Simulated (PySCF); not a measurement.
# GaHClO (SMILES [O][GaH][Cl]): CASCI(7,7)/cc-pVDZ

Aim: the energy difference between two shapes of GaHClO at CASCI(7,7)/cc-pVDZ, from 2 runs. The job is set up through a Python script.

Program for the calculation: PySCF 2.14.0.

9 further runs of the same task are left out: 3 that didn't finish, 6 set aside as unsound or not needed.

**1. The molecule**

GaHClO: 4 atoms, total charge 0, spin state doublet. As SMILES, `[O][GaH][Cl]`. The coordinates come from a PBE0-D4/def2-TZVP relaxation.

Bond lengths: O1–Ga2 1.796 Å, Ga2–Cl3 2.128 Å, Ga2–H4 1.543 Å. Angles: O1–Ga2–Cl3 112.7°, O1–Ga2–H4 122.7°, Cl3–Ga2–H4 124.6°.

**2. The energy at CASCI(7,7)/cc-pVDZ**

The input, job.py:

```python
# [O][GaH][Cl]
from pyscf import gto, scf, mcscf

system = gto.M(
    atom='''
O
Ga 1 1.796336
Cl 2 2.127988 1 112.71711
H 2 1.542936 1 122.68972 3 179.95921
''',
    charge=0,
    basis='cc-pvdz',
    max_memory=1860,
    spin=1,
    verbose=3,
)

mf = scf.ROHF(system)
mf.max_cycle = 100
mf.kernel()
if not mf.converged:
    mf = mf.newton().run(mf.mo_coeff, mf.mo_occ)

cas = mcscf.CASCI(mf, 7, 7)
cas.fix_spin_(ss=0.75)
cas.natorb = True
cas.kernel()
e_tot = cas.e_tot
print('E = %.10f Eh' % e_tot)
dip = mf.dip_moment()
pop, q = mf.mulliken_pop()
```

Started as:

```sh
OMP_NUM_THREADS=1 python job.py
```

Log:

```text
converged SCF energy = -2458.19480092636
CASCI E = -2458.19771806535  E(CI) = -9.95780188842127  S^2 = 0.7500000
E = -2458.1977180654 Eh
Dipole moment(X, Y, Z, Debye):  1.38559,  0.00124, -1.84605
 ** Mulliken pop  **
pop of  0 O 1s            2.00196
pop of  0 O 2s            0.87681
pop of  0 O 3s            1.04301
pop of  0 O 2px           0.97033
pop of  0 O 2py           1.07354
pop of  0 O 2pz           0.59916
pop of  0 O 3px           0.69850
pop of  0 O 3py           0.79346
pop of  0 O 3pz           0.37541
pop of  0 O 3dxy          0.00125
pop of  0 O 3dyz          0.00000
pop of  0 O 3dz^2         0.00075
pop of  0 O 3dxz          0.00067
pop of  0 O 3dx2-y2       0.00187
pop of  1 Ga 1s           2.00000
pop of  1 Ga 2s           2.00024
pop of  1 Ga 3s           2.00567
pop of  1 Ga 4s           0.68624
pop of  1 Ga 5s           0.14387
pop of  1 Ga 2px          1.99999
pop of  1 Ga 2py          2.00000
pop of  1 Ga 2pz          2.00000
pop of  1 Ga 3px          1.99941
pop of  1 Ga 3py          2.00015
pop of  1 Ga 3pz          1.99933
pop of  1 Ga 4px          0.35307
pop of  1 Ga 4py          0.08434
pop of  1 Ga 4pz          0.43301
pop of  1 Ga 5px          0.04507
pop of  1 Ga 5py          0.06818
pop of  1 Ga 5pz          0.07326
pop of  1 Ga 3dxy         1.99249
pop of  1 Ga 3dyz         1.99078
pop of  1 Ga 3dz^2        1.99021
pop of  1 Ga 3dxz         1.99050
pop of  1 Ga 3dx2-y2      1.98916
pop of  1 Ga 4dxy         0.05717
pop of  1 Ga 4dyz         0.03600
pop of  1 Ga 4dz^2        0.06392
pop of  1 Ga 4dxz         0.08458
pop of  1 Ga 4dx2-y2      0.02511
pop of  2 Cl 1s           2.00007
pop of  2 Cl 2s           2.01076
pop of  2 Cl 3s           0.92405
pop of  2 Cl 4s           0.98922
pop of  2 Cl 2px          1.99959
pop of  2 Cl 2py          1.99960
pop of  2 Cl 2pz          1.99974
pop of  2 Cl 3px          1.05292
pop of  2 Cl 3py          1.04675
pop of  2 Cl 3pz          0.93972
pop of  2 Cl 4px          0.82254
pop of  2 Cl 4py          0.85278
pop of  2 Cl 4pz          0.67620
pop of  2 Cl 3dxy         0.00043
pop of  2 Cl 3dyz         0.00255
pop of  2 Cl 3dz^2        0.00739
pop of  2 Cl 3dxz         0.00545
pop of  2 Cl 3dx2-y2      0.00048
pop of  3 H 1s            0.68338
pop of  3 H 2s            0.42717
pop of  3 H 2px           0.00328
pop of  3 H 2py           0.00053
pop of  3 H 2pz           0.00692
 ** Mulliken atomic charges  **
charge of    0O =     -0.43672
charge of    1Ga =      0.88824
charge of    2Cl =     -0.33024
charge of    3H =     -0.12128
```

Run time: 1.8 s. Hardware: 1 thread of Arm Neoverse V1, shared host; peak memory 0.14 GiB.

**3. The distorted shape, same level**

The input, run.py:

```python
from pyscf import gto, scf, mcscf

molecule = gto.M(
    atom='''
O
Ga 1 1.76928
Cl 2 2.13948 1 111.4612
H 2 1.542665 1 123.93773 3 -177.71698
''',
    max_memory=1860,
    verbose=3,
    spin=1,
    basis='cc-pvdz',
    charge=0,
)

mf = scf.ROHF(molecule)
mf.max_cycle = 100
mf.kernel()
if not mf.converged:
    mf = mf.newton().run(mf.mo_coeff, mf.mo_occ)

cas = mcscf.CASCI(mf, 7, 7)
cas.fix_spin_(ss=0.75)
cas.natorb = True
cas.kernel()
e_tot = cas.e_tot
print('E = %.10f Eh' % e_tot)
dip = mf.dip_moment()
pop, q = mf.mulliken_pop()
```

Started as:

```sh
OMP_NUM_THREADS=1 python run.py
```

Log:

```text
converged SCF energy = -2458.19407581842
CASCI E = -2458.19695349937  E(CI) = -10.0555386828328  S^2 = 0.7500000
E = -2458.1969534994 Eh
Dipole moment(X, Y, Z, Debye):  1.31202, -0.06815, -1.99373
 ** Mulliken pop  **
pop of  0 O 1s            2.00201
pop of  0 O 2s            0.87659
pop of  0 O 3s            1.04015
pop of  0 O 2px           0.97849
pop of  0 O 2py           1.07196
pop of  0 O 2pz           0.59961
pop of  0 O 3px           0.69356
pop of  0 O 3py           0.79018
pop of  0 O 3pz           0.37453
pop of  0 O 3dxy          0.00137
pop of  0 O 3dyz          0.00001
pop of  0 O 3dz^2         0.00078
pop of  0 O 3dxz          0.00074
pop of  0 O 3dx2-y2       0.00195
pop of  1 Ga 1s           2.00000
pop of  1 Ga 2s           2.00024
pop of  1 Ga 3s           2.00575
pop of  1 Ga 4s           0.68374
pop of  1 Ga 5s           0.14333
pop of  1 Ga 2px          1.99999
pop of  1 Ga 2py          2.00000
pop of  1 Ga 2pz          2.00000
pop of  1 Ga 3px          1.99937
pop of  1 Ga 3py          2.00015
pop of  1 Ga 3pz          1.99938
pop of  1 Ga 4px          0.35657
pop of  1 Ga 4py          0.08678
pop of  1 Ga 4pz          0.42837
pop of  1 Ga 5px          0.04604
pop of  1 Ga 5py          0.06788
pop of  1 Ga 5pz          0.07209
pop of  1 Ga 3dxy         1.99249
pop of  1 Ga 3dyz         1.99076
pop of  1 Ga 3dz^2        1.99029
pop of  1 Ga 3dxz         1.99031
pop of  1 Ga 3dx2-y2      1.98878
pop of  1 Ga 4dxy         0.05776
pop of  1 Ga 4dyz         0.03604
pop of  1 Ga 4dz^2        0.06294
pop of  1 Ga 4dxz         0.08562
pop of  1 Ga 4dx2-y2      0.02449
pop of  2 Cl 1s           2.00007
pop of  2 Cl 2s           2.01073
pop of  2 Cl 3s           0.92355
pop of  2 Cl 4s           0.99116
pop of  2 Cl 2px          1.99958
pop of  2 Cl 2py          1.99959
pop of  2 Cl 2pz          1.99974
pop of  2 Cl 3px          1.05561
pop of  2 Cl 3py          1.04655
pop of  2 Cl 3pz          0.93507
pop of  2 Cl 4px          0.82828
pop of  2 Cl 4py          0.85513
pop of  2 Cl 4pz          0.67717
pop of  2 Cl 3dxy         0.00037
pop of  2 Cl 3dyz         0.00250
pop of  2 Cl 3dz^2        0.00756
pop of  2 Cl 3dxz         0.00506
pop of  2 Cl 3dx2-y2      0.00040
pop of  3 H 1s            0.68310
pop of  3 H 2s            0.42695
pop of  3 H 2px           0.00346
pop of  3 H 2py           0.00055
pop of  3 H 2pz           0.00675
 ** Mulliken atomic charges  **
charge of    0O =     -0.43193
charge of    1Ga =      0.89086
charge of    2Cl =     -0.33812
charge of    3H =     -0.12081
```

Run time: 1.9 s. Hardware: 1 thread of Arm Neoverse V1, shared host; peak memory 0.14 GiB.

**4. Outcome**

At CASCI(7,7)/cc-pVDZ:

```
                                             quantity           value
                            first shape: total energy  -2458.19772 Eh
    first shape: dipole moment (Hartree–Fock density)          2.31 D
                        distorted shape: total energy  -2458.19695 Eh
distorted shape: dipole moment (Hartree–Fock density)          2.39 D
               energy change with the atoms displaced        0.021 eV
```

**Reading.** With the atoms displaced the energy rises by 0.02 eV (0.5 kcal/mol). The first shape isn't relaxed at this level, so the change isn't measured from a minimum. Mulliken charges (first shape) of the mean-field density run from -0.44 on O1 to +0.89 on Ga2. Mulliken charges (distorted shape) of the mean-field density run from -0.43 on O1 to +0.89 on Ga2.
